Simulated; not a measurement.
# TaGe3W2: what a guessed cell relaxes into, part 3 of 3

Where does this trial cell of TaGe3W2 go when cell and atoms are let free?

DFT PBE, scalar-relativistic, plane waves, PAW. Earlier steps stand in the parts before.

## 4. Final relaxation

The end of the coarse run is made exact in the group found at a tolerance of 0.06 Å and reduced to its primitive cell.

Contents of input.yaml:

```yaml
crystal:
  lattice:
    - [4.6545314406, 0.0, 0.0]
    - [-2.3272657203, 4.0309424703, 0.0]
    - [0.0, 0.0, 9.5984903945]
  atoms:
    - { symbol: Ta, position: [0.0, 0.0, 0.0] }
    - { symbol: Ge, position: [0.0, 0.0, 0.5] }
    - { symbol: Ge, position: [0.3333333333, 0.6666666667, 0.0] }
    - { symbol: Ge, position: [0.6666666667, 0.3333333333, 0.0] }
    - { symbol: W, position: [0.0, 0.0, 0.2447496656] }
    - { symbol: W, position: [0.0, 0.0, 0.7552503344] }
basis:
  ecutwfc: 420
kpoints:
  mp_grid: { grid: [12, 12, 4] }
hamiltonian:
  xc: pbe
scf:
  occupations: { method: gaussian, width: 0.1 }
output:
  forces: true
  stress: true
  eigenvalues: true
  write_density: true
  write_potential: true
  elf: true
  volumetric_format: npy
relax:
  adjacent_minimum: "off"
  f_tol: 0.01
  max_steps: 80
  cell: { stress_tol: 0.05 }
```

Command:

```
$ dft run input.yaml --threads 1 --pin off --max-ram 2560MiB --backend cpu --events-out ev --progress --plain --runs-dir out
```

The program printed:

```text
Warning: RAYON_NUM_THREADS=1 ignored (pool sized by the plan → 1); use --threads N
Engine: dft, aarch64-unknown-linux-gnu
Pseudopotentials: kind: paw
Pseudopotential: Ta, paw, valence charge 13, recommended cutoff 420 eV (normal), Ta.paw
Pseudopotential: Ge, paw, valence charge 14, recommended cutoff 420 eV (normal), Ge.paw
Pseudopotential: W, paw, valence charge 14, recommended cutoff 420 eV (normal), W.paw
Functional definition: PBE
  parameter kappa = 0.804
  parameter beta = 0.06672455060314922
  exchange = pbe_x(kappa = kappa, mu = beta*pi^2/3)
  correlation = pbe_c(beta = beta)
Crystal: 6 atoms, lattice volume = 180.088 Å³
Basis set: ecut = 420 eV, 3519 PW (Γ), exchange–correlation on 64×64×144 points (8 copies of the dense FFT grid, shifted against one another)
Bands: 50, of which v1, the nominal top of the filled ones, is band 42 counted from 1 (41 counted from 0)
Symmetry: 24 space group operations
Space group: P6/mmm (ITA 191), of the structure as read, at distance tolerance 5.6e-5 Å
k-points: 57 of 576
Non-local potential: Ta, projectors of the file, l = 0: 3, l = 1: 2, l = 2: 2, l = 3: 1
Non-local potential: Ge, projectors of the file, l = 0: 2, l = 1: 2, l = 2: 3, l = 3: 1
Non-local potential: W, projectors of the file, l = 0: 3, l = 1: 2, l = 2: 2, l = 3: 1
PAW form: soft (Blöchl's): semilocal exchange-correlation on the pseudo side does not see the compensation charge
PAW one-centre angular grid: Ta, 590 points (default); XC on 64 Gauss nodes
PAW one-centre angular grid: Ge, 590 points (default); XC on 64 Gauss nodes
PAW one-centre angular grid: W, 590 points (default); XC on 64 Gauss nodes
Initial density: superposition of atomic densities (neutral atoms: chi_scale 0, normalization atom), corrected by the library's trained network
Initial wavefunctions: pseudopotential atomic-orbital guess
Functional: x = pbe(κ = 0.804, μ = 0.2195149727645171), c = pbe(β = 0.06672455060314922)
SCF iter   1: F=—  HF=-43573.132466 eV  |F-HF|=—  |Δ(HF+E_count)|=         —  Δρ=6.13e-3  dr2=1.48e-1  ethr=1.77e-3  ⟨swp⟩=5.9  Hψ=10268  notcnv=0
preconditioner: auto → LDOS  [metal: Δε(μ)=0.007 eV  Ē_g=4.439 eV  σ=0.100 eV  W_gap=0.04  n_scr=36 (ndim 8)  ℏωp=14.9 eV  f_vac=0.135  D(μ)=7.93/eV (n_scr^D=68)  β→1.0]
SCF iter   2: F=—  HF=-43573.117787 eV  |F-HF|=—  |Δ(HF+E_count)|=   1.47e-2  Δρ=2.96e-3  dr2=2.98e-2  ethr=1.78e-4  ⟨swp⟩=2.0  Hψ=5529  notcnv=0  defer=52
SCF iter   3: F=—  HF=-43573.112380 eV  |F-HF|=—  |Δ(HF+E_count)|=   5.41e-3  Δρ=8.67e-4  dr2=2.01e-3  ethr=3.59e-5  ⟨swp⟩=2.0  Hψ=3507  notcnv=0  defer=52
SCF iter   4: F=—  HF=-43573.112182 eV  |F-HF|=—  |Δ(HF+E_count)|=   1.98e-4  Δρ=2.75e-4  dr2=3.04e-4  ethr=2.42e-6  ⟨swp⟩=2.0  Hψ=4707  notcnv=0  defer=52
SCF iter   5: F=—  HF=-43573.112183 eV  |F-HF|=—  |Δ(HF+E_count)|=   1.00e-6  Δρ=1.24e-4  dr2=5.22e-5  ethr=3.66e-7  ⟨swp⟩=2.0  Hψ=3896  notcnv=0  defer=52
SCF iter   6: F=—  HF=-43573.112315 eV  |F-HF|=—  |Δ(HF+E_count)|=   1.32e-4  Δρ=3.06e-5  dr2=2.20e-6  ethr=6.28e-8  ⟨swp⟩=2.0  Hψ=3894  notcnv=0  defer=48
SCF iter   7: F=—  HF=-43573.112315 eV  |F-HF|=—  |Δ(HF+E_count)|=   5.32e-7  Δρ=1.04e-5  dr2=2.91e-7  ethr=2.65e-9  ⟨swp⟩=2.0  Hψ=4212  notcnv=0  defer=47
SCF iter   8: F=-43573.112316 eV  HF=-43573.112316 eV  |F-HF|=3.22e-9  |Δ(HF+E_count)|=   1.26e-7  Δρ=2.89e-6  dr2=2.67e-8  ethr=1.20e-10  ⟨swp⟩=14.8  Hψ=19740  notcnv=0
SCF 1 converged in 8 iterations: F = -43573.112316 eV  dr2 = 2.67e-8
relax step   1: F+E_penalty+E_count = -43573.11231553 eV  Δ(F+E_penalty+E_count) = +0.000e0 eV  max|allowed force component| = 2.604e-1 eV/Å  Δτ_max = 0.0000 Å  P = +0.941 GPa  Ω = 180.088 Å³  (8 SCF iters, dr2 threshold 1.00e-7 eV, accepted)
Crystal: 6 atoms, lattice volume = 181.844 Å³
Basis set: ecut = 420 eV, 3567 PW (Γ), exchange–correlation on 64×64×144 points (8 copies of the dense FFT grid, shifted against one another)
Initial density: handed on by an earlier stage of this run
Initial wavefunctions: those handed on with the density
iter 1 solved again at ethr=3.87e-5 eV; its pass at ethr=3.10e-3 eV (dr2=3.21e-2 eV) is discarded
SCF iter   1: F=—  HF=-43573.139178 eV  |F-HF|=—  |Δ(HF+E_count)|=         —  Δρ=2.66e-3  dr2=3.03e-2  ethr=3.87e-5  ⟨swp⟩=1.2  Hψ=12407  notcnv=0
preconditioner: auto → LDOS  [metal: Δε(μ)=0.021 eV  Ē_g=4.378 eV  σ=0.100 eV  W_gap=0.12  n_scr=36 (ndim 8)  ℏωp=14.8 eV  f_vac=0.126  D(μ)=9.11/eV (n_scr^D=80)  β→1.0]
SCF iter   2: F=—  HF=-43573.135055 eV  |F-HF|=—  |Δ(HF+E_count)|=   4.12e-3  Δρ=2.02e-3  dr2=1.28e-2  ethr=3.66e-5  ⟨swp⟩=2.0  Hψ=5098  notcnv=0
SCF iter   3: F=—  HF=-43573.132595 eV  |F-HF|=—  |Δ(HF+E_count)|=   2.46e-3  Δρ=2.30e-4  dr2=2.24e-4  ethr=1.54e-5  ⟨swp⟩=2.0  Hψ=3464  notcnv=0
SCF iter   4: F=—  HF=-43573.132747 eV  |F-HF|=—  |Δ(HF+E_count)|=   1.53e-4  Δρ=8.27e-5  dr2=2.46e-5  ethr=2.70e-7  ⟨swp⟩=2.0  Hψ=4863  notcnv=0
SCF iter   5: F=—  HF=-43573.132746 eV  |F-HF|=—  |Δ(HF+E_count)|=   9.67e-7  Δρ=3.70e-5  dr2=5.73e-6  ethr=2.96e-8  ⟨swp⟩=2.0  Hψ=4010  notcnv=0
SCF iter   6: F=-43573.132746 eV  HF=-43573.132746 eV  |F-HF|=2.24e-7  |Δ(HF+E_count)|=   2.55e-7  Δρ=1.19e-5  dr2=2.85e-7  ethr=7.23e-10  ⟨swp⟩=9.3  Hψ=20734  notcnv=0
SCF 2 converged in 6 iterations: F = -43573.132746 eV  dr2 = 2.85e-7
relax step   2: F+E_penalty+E_count = -43573.13274602 eV  Δ(F+E_penalty+E_count) = -2.043e-2 eV  max|allowed force component| = 6.709e-2 eV/Å  Δτ_max = 0.0077 Å  P = -0.486 GPa  Ω = 181.844 Å³  energy of the carried Pulay correction = -2.778e-4 eV  (6 SCF iters, dr2 threshold 6.00e-7 eV, accepted)
Crystal: 6 atoms, lattice volume = 180.540 Å³
iter 1 solved again at ethr=2.14e-5 eV; its pass at ethr=3.10e-3 eV (dr2=1.77e-2 eV) is discarded
SCF iter   1: F=—  HF=-43573.136750 eV  |F-HF|=—  |Δ(HF+E_count)|=         —  Δρ=1.37e-3  dr2=1.82e-2  ethr=2.14e-5  ⟨swp⟩=1.0  Hψ=9540  notcnv=0
preconditioner: auto → LDOS  [metal: Δε(μ)=0.027 eV  Ē_g=4.416 eV  σ=0.100 eV  W_gap=0.15  n_scr=36 (ndim 8)  ℏωp=14.9 eV  f_vac=0.123  D(μ)=8.56/eV (n_scr^D=68)  β→1.0]
SCF iter   2: F=—  HF=-43573.135866 eV  |F-HF|=—  |Δ(HF+E_count)|=   8.85e-4  Δρ=1.01e-3  dr2=7.25e-3  ethr=2.14e-5  ⟨swp⟩=2.0  Hψ=3493  notcnv=0
SCF iter   3: F=—  HF=-43573.135177 eV  |F-HF|=—  |Δ(HF+E_count)|=   6.89e-4  Δρ=1.11e-4  dr2=9.64e-5  ethr=8.74e-6  ⟨swp⟩=2.0  Hψ=3396  notcnv=0
SCF iter   4: F=—  HF=-43573.135333 eV  |F-HF|=—  |Δ(HF+E_count)|=   1.57e-4  Δρ=2.78e-5  dr2=2.24e-6  ethr=1.16e-7  ⟨swp⟩=2.0  Hψ=3652  notcnv=0
SCF iter   5: F=-43573.135333 eV  HF=-43573.135333 eV  |F-HF|=2.09e-7  |Δ(HF+E_count)|=   3.39e-7  Δρ=1.20e-5  dr2=4.34e-7  ethr=7.23e-10  ⟨swp⟩=11.8  Hψ=21842  notcnv=0
SCF 3 converged in 5 iterations: F = -43573.135333 eV  dr2 = 4.34e-7
  Residual-converged pass: ⟨swp⟩=1.0  Hψ=3078  notcnv=0  max |occ|·‖R‖ = 7.0e-9 eV (tolerance 1.0e-8 eV)  dr2=4.34e-7  dr2_onsite=5.38e-8  max |Δocc| = 5.7e-10
relax step   3: F+E_penalty+E_count = -43573.13533273 eV  Δ(F+E_penalty+E_count) = -2.587e-3 eV  max|allowed force component| = 4.658e-3 eV/Å  Δτ_max = 0.0013 Å  P = +0.032 GPa  Ω = 180.540 Å³  energy of the carried Pulay correction = -7.179e-5 eV  (5 SCF iters, dr2 threshold 6.00e-7 eV, accepted)
Crystal: 6 atoms, lattice volume = 180.713 Å³
iter 1 solved again at ethr=6.32e-7 eV; its pass at ethr=3.10e-3 eV (dr2=5.25e-4 eV) is discarded
SCF iter   1: F=—  HF=-43573.135231 eV  |F-HF|=—  |Δ(HF+E_count)|=         —  Δρ=2.22e-4  dr2=5.30e-4  ethr=6.32e-7  ⟨swp⟩=2.5  Hψ=11901  notcnv=0
preconditioner: auto → LDOS  [metal: Δε(μ)=0.023 eV  Ē_g=4.407 eV  σ=0.100 eV  W_gap=0.13  n_scr=36 (ndim 8)  ℏωp=14.9 eV  f_vac=0.123  D(μ)=8.68/eV (n_scr^D=68)  β→1.0]
SCF iter   2: F=—  HF=-43573.135210 eV  |F-HF|=—  |Δ(HF+E_count)|=   2.12e-5  Δρ=1.60e-4  dr2=1.80e-4  ethr=6.32e-7  ⟨swp⟩=2.0  Hψ=3455  notcnv=0
SCF iter   3: F=—  HF=-43573.135195 eV  |F-HF|=—  |Δ(HF+E_count)|=   1.45e-5  Δρ=2.79e-5  dr2=4.61e-6  ethr=2.17e-7  ⟨swp⟩=2.0  Hψ=3521  notcnv=0
SCF iter   4: F=—  HF=-43573.135358 eV  |F-HF|=—  |Δ(HF+E_count)|=   1.62e-4  Δρ=4.88e-6  dr2=7.83e-8  ethr=5.55e-9  ⟨swp⟩=2.0  Hψ=4655  notcnv=0
SCF iter   5: F=—  HF=-43573.135358 eV  |F-HF|=—  |Δ(HF+E_count)|=  2.91e-10  Δρ=1.88e-6  dr2=1.21e-8  ethr=1.39e-11  ⟨swp⟩=8.9  Hψ=17645  notcnv=0
SCF iter   6: F=-43573.135358 eV  HF=-43573.135358 eV  |F-HF|=4.95e-10  |Δ(HF+E_count)|=  7.28e-11  Δρ=7.73e-7  dr2=2.52e-9  ethr=1.39e-11  ⟨swp⟩=7.8  Hψ=15528  notcnv=0
SCF 4 converged in 6 iterations: F = -43573.135358 eV  dr2 = 2.52e-9
relax step   4: F+E_penalty+E_count = -43573.13535759 eV  Δ(F+E_penalty+E_count) = -2.485e-5 eV  max|allowed force component| = 9.205e-5 eV/Å  Δτ_max = 0.0002 Å  P = +0.001 GPa  Ω = 180.713 Å³  energy of the carried Pulay correction = -9.916e-5 eV  (6 SCF iters, dr2 threshold 1.15e-8 eV, accepted)
Initial wavefunctions: pseudopotential atomic-orbital guess (no wavefunctions were taken with the density)
iter 1 solved again at ethr=7.35e-7 eV; its pass at ethr=3.10e-3 eV (dr2=6.10e-4 eV) is discarded
SCF iter   1: F=—  HF=-43573.127452 eV  |F-HF|=—  |Δ(HF+E_count)|=         —  Δρ=3.52e-4  dr2=3.09e-5  ethr=7.35e-7  ⟨swp⟩=3.0  Hψ=16797  notcnv=0
preconditioner: auto → LDOS  [metal: Δε(μ)=0.024 eV  Ē_g=4.408 eV  σ=0.100 eV  W_gap=0.13  n_scr=36 (ndim 8)  ℏωp=14.9 eV  f_vac=0.123  D(μ)=8.67/eV (n_scr^D=68)  β→1.0]
SCF iter   2: F=—  HF=-43573.135275 eV  |F-HF|=—  |Δ(HF+E_count)|=   7.82e-3  Δρ=5.80e-5  dr2=2.74e-5  ethr=3.72e-8  ⟨swp⟩=3.0  Hψ=4050  notcnv=0
SCF iter   3: F=—  HF=-43573.135238 eV  |F-HF|=—  |Δ(HF+E_count)|=   3.69e-5  Δρ=3.07e-5  dr2=3.85e-6  ethr=3.30e-8  ⟨swp⟩=2.0  Hψ=3165  notcnv=0
SCF iter   4: F=—  HF=-43573.135457 eV  |F-HF|=—  |Δ(HF+E_count)|=   2.19e-4  Δρ=1.64e-5  dr2=1.32e-6  ethr=4.64e-9  ⟨swp⟩=2.0  Hψ=3125  notcnv=0
SCF iter   5: F=—  HF=-43573.135458 eV  |F-HF|=—  |Δ(HF+E_count)|=   1.92e-6  Δρ=2.88e-6  dr2=3.53e-8  ethr=1.59e-9  ⟨swp⟩=2.0  Hψ=3597  notcnv=0
SCF iter   6: F=—  HF=-43573.135458 eV  |F-HF|=—  |Δ(HF+E_count)|=   3.19e-8  Δρ=1.56e-6  dr2=1.28e-8  ethr=4.25e-11  ⟨swp⟩=2.0  Hψ=4705  notcnv=0
SCF iter   7: F=—  HF=-43573.135458 eV  |F-HF|=—  |Δ(HF+E_count)|=   1.38e-9  Δρ=5.73e-7  dr2=1.38e-9  ethr=1.55e-11  ⟨swp⟩=2.0  Hψ=3852  notcnv=0
SCF iter   8: F=—  HF=-43573.135458 eV  |F-HF|=—  |Δ(HF+E_count)|=  3.64e-11  Δρ=2.16e-7  dr2=2.22e-10  ethr=1.67e-12  ⟨swp⟩=2.1  Hψ=3392  notcnv=0
SCF iter   9: F=-43573.135458 eV  HF=-43573.135458 eV  |F-HF|=7.28e-12  |Δ(HF+E_count)|=  2.91e-11  Δρ=5.69e-8  dr2=1.47e-11  ethr=1.00e-12  ⟨swp⟩=7.0  Hψ=12992  notcnv=0
SCF 5 converged in 9 iterations: F = -43573.135458 eV  dr2 = 1.47e-11
relax step   5: F+E_penalty+E_count = -43573.13545849 eV  Δ(F+E_penalty+E_count) = -1.009e-4 eV  max|allowed force component| = 1.647e-4 eV/Å  Δτ_max = 0.0000 Å  P = +0.001 GPa  Ω = 180.713 Å³  stress off target by 1.62e-3 GPa  SCF on the basis re-selected at this cell (its energy is not comparable with the rows above)  (9 SCF iters)
basis re-selected at this cell: Δ(F+E_penalty+E_count) = -1.009e-4 eV, ΔP = +0.000 GPa vs the last step (what re-selecting the basis moved, of the pressure what is left beyond the Pulay correction that the steps carried, after the strain that the cell walked since its last selection, with what the two solves' SCF thresholds leave and, on support functions, any second-order correction that the steps lacked; it is no measure of the basis error at this ecutwfc). This SCF's stress stands 1.62e-3 GPa from its target on what of the cell is left free (relax.cell.stress_tol is 5.00e-2 GPa) and its largest allowed force component is 1.65e-4 eV/Å (relax.f_tol is 1.00e-2 eV/Å): within both
SCF converged after 9 iterations
Free energy (F): -43573.135458 eV
Harris-Foulkes:  -43573.135458 eV  (|F-HF|=7.28e-12)
Internal energy: -43573.092102 eV  (E = F + TS)
E sigma→0 (E₀):  -43573.113780 eV
Entropy (-TS):   -0.043356 eV (-7.226 meV/atom)
Fermi energy:    7.427576 eV
--- Per-component energies (eV) ---
  E_band       = -1305.183748
  E_kinetic    = 1587.024299
  E_local      = -14635.098242  (includes V_loc(G=0)·N_el)
  E_nonlocal   = 1277.547438
  E_hartree    = 6307.843510
  E_xc         = -966.530886
  E_vxc        = -858.525727  (∫ρ·V_xc dr)
  E_paw        = -31577.082146  (= ΣΔE_a)
  E_vpaw       = -1291.819740  (= ΣTr[D̂ρ^β])
  E_aug_tail   = 0.000961  (compensation charges beyond the density's cutoff)
  E_ewald      = -5566.797036
  E_smearing   = -0.043356  (= −TS)
  E_closure    = 0.000000  (closes the sum)
  Σ components = -43573.135458   (vs F -43573.135458, Δ=0.00e0)
--- Forces (eV/Å), atoms counted from 1 ---
  atom   1  Ta     0.00000000     0.00000000     0.00000000
  atom   2  Ge     0.00000000     0.00000000     0.00000000
  atom   3  Ge    -0.00000000     0.00000000     0.00000000
  atom   4  Ge    -0.00000000    -0.00000000     0.00000000
  atom   5  W      0.00000000     0.00000000     0.00016469
  atom   6  W      0.00000000     0.00000000    -0.00016469
  max |Σ_I F_I| component: 1.48e-16 eV/Å
--- Stress (GPa, compression-positive) ---
        0.001620       0.000000       0.000000
        0.000000       0.001620       0.000000
        0.000000       0.000000      -0.000610
  P = ⅓ Tr σ = 0.0009 GPa (0.009 kbar)
--- Band table (eV; the first three rows and the last of 57) ---
  k-point 0: bands = ["-66.6790", "-66.6773", "-59.6050", "-31.0090", "-31.0090", "-31.0067", "-31.0067", "-31.0045", "-30.7981", "-26.2965", "-26.2965", "-26.1552", "-17.2336", "-17.1686", "-17.1686", "-17.1373", "-17.1373", "-17.1242", "-17.1130", "-17.1130", "-17.0592", "-17.0592", "-16.8465", "-16.8465", "-16.7597", "-16.7535", "-16.7535", "-4.0247", "-0.7351", "3.1228", "3.1390", "3.1390", "3.2907", "5.1878", "5.2286", "5.4268", "5.4268", "5.9259", "6.3223", "6.3223", "7.2617", "7.2617", "7.6097", "7.6097", "7.8205", "8.7025", "8.7025", "10.3755", "10.3755", "10.7215"]
  k-point 1: bands = ["-66.6789", "-66.6773", "-59.6050", "-31.0091", "-31.0091", "-31.0070", "-31.0066", "-31.0066", "-30.7954", "-26.2965", "-26.2965", "-26.1556", "-17.2336", "-17.1686", "-17.1686", "-17.1373", "-17.1373", "-17.1242", "-17.1130", "-17.1130", "-17.0592", "-17.0592", "-16.8465", "-16.8465", "-16.7593", "-16.7535", "-16.7535", "-4.0234", "-0.7048", "3.1390", "3.1390", "3.1624", "3.2907", "4.0867", "5.3394", "5.3394", "5.8447", "6.5287", "6.5287", "6.7964", "7.2517", "7.2517", "7.6214", "7.6214", "7.7732", "8.5620", "8.5620", "9.9675", "9.9675", "10.7198"]
  k-point 2: bands = ["-66.6789", "-66.6774", "-59.6050", "-31.0093", "-31.0091", "-31.0091", "-31.0066", "-31.0066", "-30.7929", "-26.2965", "-26.2965", "-26.1560", "-17.2336", "-17.1686", "-17.1686", "-17.1373", "-17.1373", "-17.1242", "-17.1130", "-17.1130", "-17.0592", "-17.0592", "-16.8465", "-16.8465", "-16.7590", "-16.7535", "-16.7535", "-4.0220", "-0.6732", "3.1391", "3.1391", "3.2769", "3.2907", "3.5644", "5.2712", "5.2712", "5.8935", "6.7455", "6.7455", "7.2422", "7.2422", "7.5604", "7.6324", "7.6324", "8.0018", "8.3728", "8.3728", "9.7629", "9.7629", "10.7138"]
  k-point 56: bands = ["-66.6789", "-66.6773", "-59.6049", "-31.0105", "-31.0105", "-31.0090", "-31.0079", "-31.0079", "-30.7926", "-26.3019", "-26.3019", "-26.1557", "-17.2088", "-17.2068", "-17.2068", "-17.1755", "-17.1414", "-17.1414", "-17.1045", "-17.0737", "-17.0737", "-17.0030", "-16.8461", "-16.8461", "-16.7586", "-16.7537", "-16.7537", "-1.4216", "-1.4216", "-0.3361", "1.6808", "3.6961", "4.2203", "4.2203", "6.0736", "6.0736", "6.3210", "6.3210", "7.2550", "7.5395", "7.5395", "7.6022", "7.7885", "7.7885", "7.8287", "7.8287", "8.5668", "8.9049", "9.7702", "9.7702"]
--- Relaxed structure (4 steps of the walk, 4 accepted, 1 SCFs on fresh bases) ---
  F+E_penalty+E_count = -43573.13545849 eV   max|allowed force component| = 1.647e-4 eV/Å   (the final SCF, on the basis selected at the relaxed cell)
  cell:  # Å, volume = 180.7131 Å³
    - [4.636593610048728, 0.0, 0.0]
    - [-2.318296805024364, 4.015407853326798, 0.0]
    - [0.0, 0.0, 9.706459811676238]
  atoms:
    - { symbol: Ta, position: [8.794706231829577e-37, -1.260825518718126e-35, 0.0] }
    - { symbol: Ge, position: [1.3496593348312106e-34, 7.299516160999618e-36, 0.5] }
    - { symbol: Ge, position: [0.3333333333333333, 0.6666666666666667, 0.0] }
    - { symbol: Ge, position: [0.6666666666666667, 0.3333333333333333, 0.0] }
    - { symbol: W, position: [8.31298187132052e-35, 5.706894453145181e-35, 0.24543207383325386] }
    - { symbol: W, position: [4.3743070119407387e-35, 6.105049880108798e-35, 0.7545679261667462] }
```

Run time: 2.6 min. Hardware: 1 thread of Arm Neoverse V2, shared host; peak memory 0.69 GiB.

Relaxation path:

| step | energy from step 1 (eV/cell) | largest force component (eV/Å) | pressure (GPa) | volume (Å³) |
| --- | --- | --- | --- | --- |
| 1 | 0.0000 | 0.2604 | 0.94 | 180.09 |
| 2 | -0.0204 | 0.0671 | -0.49 | 181.84 |
| 3 | -0.0230 | 0.0047 | 0.03 | 180.54 |
| 4 | -0.0230 | 0.0001 | 0.00 | 180.71 |
| 5 | -0.0231 | 0.0002 | 0.00 | 180.71 |

Step 1 is the start. Step 5 repeats the geometry before it on a plane-wave basis chosen anew for that cell, so its energy need not be comparable with the rows above.

|  | before | after | change |
| --- | --- | --- | --- |
| a (Å) | 4.655 | 4.637 | -0.4 % |
| b (Å) | 4.655 | 4.637 | -0.4 % |
| c (Å) | 9.598 | 9.706 | +1.1 % |
| volume (Å³/atom) | 30.01 | 30.12 | +0.3 % |
| shortest distance (Å) | 2.349 | 2.382 | +1.4 % |
| space group (0.01 Å) | P6/mmm | P6/mmm | same |

The run keeps the 24 symmetry operations of the start, so it could not have lowered the symmetry.

Density in a lattice plane of the grid's cell (edges 4.64 and 9.71 Å, at 0.000 of the third edge), which holds Ta and Ge and W.

Values in e/Å³, 12 rows by 6 columns:
```
 1.94  0.43  0.17  0.15  0.17  0.43
 2.30  0.53  0.10  0.05  0.10  0.53
 3.86  1.86  0.09  0.04  0.09  1.86
 1.61  0.40  0.06  0.02  0.06  0.40
 0.98  0.33  0.05  0.02  0.05  0.33
50.31  0.73  0.05  0.00  0.05  0.73
 0.98  0.33  0.05  0.02  0.05  0.33
 1.61  0.40  0.06  0.02  0.06  0.40
 3.86  1.86  0.09  0.04  0.09  1.86
 2.30  0.53  0.10  0.05  0.10  0.53
 1.94  0.43  0.17  0.15  0.17  0.43
 3.15  1.93  0.26  0.31  0.26  1.93
```
Columns run along the first of these edges and rows up along the second, over one cell in 6 and 12 even steps from the bottom left corner. Atoms in the plane (fractional): Ta at (0.00, 0.00), Ge at (0.00, 0.50), W at (0.00, 0.25), W at (0.00, 0.75).

ELF in the same plane.

Ten even steps from '0' (0.00) to '9' (0.69):
```
895255555259
654443234445
554542124545
896332223369
088223232288
995232223259
444432123444
778741014787
246751015764
205651015650
246751015764
778741014787
444432123444
995232223259
088223232288
896332223369
554542124545
654443234445
895255555259
079256565297
```
Columns run along the first of these edges and rows up along the second, over one cell in 12 and 20 even steps from the bottom left corner. Atoms in the plane (fractional): Ta at (0.00, 0.00), Ge at (0.00, 0.50), W at (0.00, 0.25), W at (0.00, 0.75).

Both are smooth fields of the valence electrons: close to the nuclei they are not physical.

Outside the cores ELF peaks at 0.62 beside Ge, off the lines to its neighbours, 1.3 Å from Ge; 0.56 on the Ge–Ta line, 1.2 Å from Ge.

## 5. Outcome

What follows sums up all 3 parts. Changes of volume or cell count from the first structure of part 1.

```
                              quantity                                                                       value
symmetry at the end (tolerance 0.05 Å)                                                space group P6/mmm (No. 191)
                     conventional cell  a = 4.637 Å, b = 4.637 Å, c = 9.706 Å, α = 90.00°, β = 90.00°, γ = 120.00°
                                volume                                                               30.12 Å³/atom
              energy over the elements                                                               +2.29 eV/atom
                       gap on the mesh                                                                none (metal)
```

The space group P6/mmm (No. 191) is kept, and the volume per atom grows by 46.2 % from the first guess. The formation energy is positive, so the separate elements lie lower. No finished test with a distortion of lower symmetry is shown, so the end may be a saddle point. Spin-orbit coupling is left out for Ta, W.
